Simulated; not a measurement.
**BeAsH (singlet): from Hartree-Fock to the top rungs at distance As1–Be2 = 3.885 Å, cc-pVTZ**

The task here is to estimate one member of a computed series from the others.

Program: an electronic-structure code, Gaussian basis. Level of theory: cc-pVTZ, core rule «outside noble gas», up to 15 orbitals frozen. These are calculated values, not measurements.

The runs, in order: UHF; CCSD(T) on RHF; CCSD(T) on UHF; BCCD(T) on RHF; CCSDT(Q) on RHF.

16 further runs of the same task are left out: 6 for a known fault of the program, 1 for a mislabelled method, 8 that didn't finish, 1 set aside as unsound or not needed.

## What is computed

The geometry derives from a PBE0/def2-TZVP stationary point (not a proven minimum). One bond is set to the value named and the two fragments are kept rigid. No spin-orbit coupling is included. The filled d shell of As may be among the frozen orbitals whatever the setting's name suggests; the logs give the count.

3 atoms, charge 0, spin multiplicity 1.

Atoms are counted from 1 here; the program's logs count them from 0.

Bond lengths: Be2–H3 1.339 Å.

The first run:

Input file in.yaml:

```yaml
crystal:
  periodic: [false, false, false]
  atoms:
    - {symbol: As, position_ang: [0.000000, 0.000000, 3.036367]}
    - {symbol: Be, position_ang: [0.000000, 0.000000, -0.848633]}
    - {symbol: H, position_ang: [0.000000, 0.000000, -2.187733]}
basis:
  gaussian: {orbitals: cc-pVTZ}
magnetization: {spin_polarized: true, initial_magnetization: 0}
hamiltonian: {xc: hf}
output: {orbitals: {seedname: orbitals}}
```

On the command line:

```bash
> dft run in.yaml --threads 1 --pin off --events-out ev --progress --plain --max-ram 2393MiB
```

Among the steps run: UHF; CCSD(T) on RHF; CCSD(T) on UHF; BCCD(T) on RHF; CCSDT(Q) on RHF.

One table of the session follows, with a row left open; its other results are not shown here.

```
   method  from RCCSDT(Q) (meV)
      RHF               +6058.6
      UHF               +3331.6
     RMP2               +1856.0
     UMP2                +643.9
    RCCSD                     ?
    UCCSD                -393.2
 RCCSD(T)                +255.4
 UCCSD(T)                -665.9
  BCCD(T)                +258.6
   RCCSDT                 +59.1
RCCSDT(Q)                     0
```

Q: Estimate the row for RCCSD from the others.

As computed: from RCCSDT(Q) (meV): +643.2. In the column «from RCCSDT(Q) (meV)» it lies between BCCD(T) (+258.6) and UMP2 (+643.9).

The program flags RCCSD(T), UCCSD(T), BCCD(T), RCCSDT(Q) as in doubt (see the logs), so the zero of the table is itself unsure.

Limits of these values: The determinant is far from a pure spin state, so its energy mixes those of several spin states (harmless only where they are near-degenerate, as at dissociation). The report flags that the cluster equations may have other roots. The program flags RCCSD(T), UCCSD(T), BCCD(T), RCCSDT(Q) as in doubt, so the zero of the table is itself unsure. Warnings: restricted reference is unstable; spin contamination; large T1 diagnostic. Restricted and unrestricted rows rest on different reference determinants; where their highest levels disagree by more than a few hundredths of an eV, they describe different states and don't form one ladder. Warnings in the runs' records: large orbital response.

Run times: 5 timed runs behind this (inputs of 3 atoms) needed 25 s to 3.4 min of wall time each (median 52 s), on one thread of Intel Xeon at 2.5 GHz. Of these: BCCD(T)/cc-pVTZ, 39 s; CCSD(T)/cc-pVTZ (2 runs), 52 s to 3.4 min each; CCSDT(Q)/cc-pVTZ, 2.4 min. Each time covers all that its run computed. The hosts were shared with other jobs. The program was a development build.
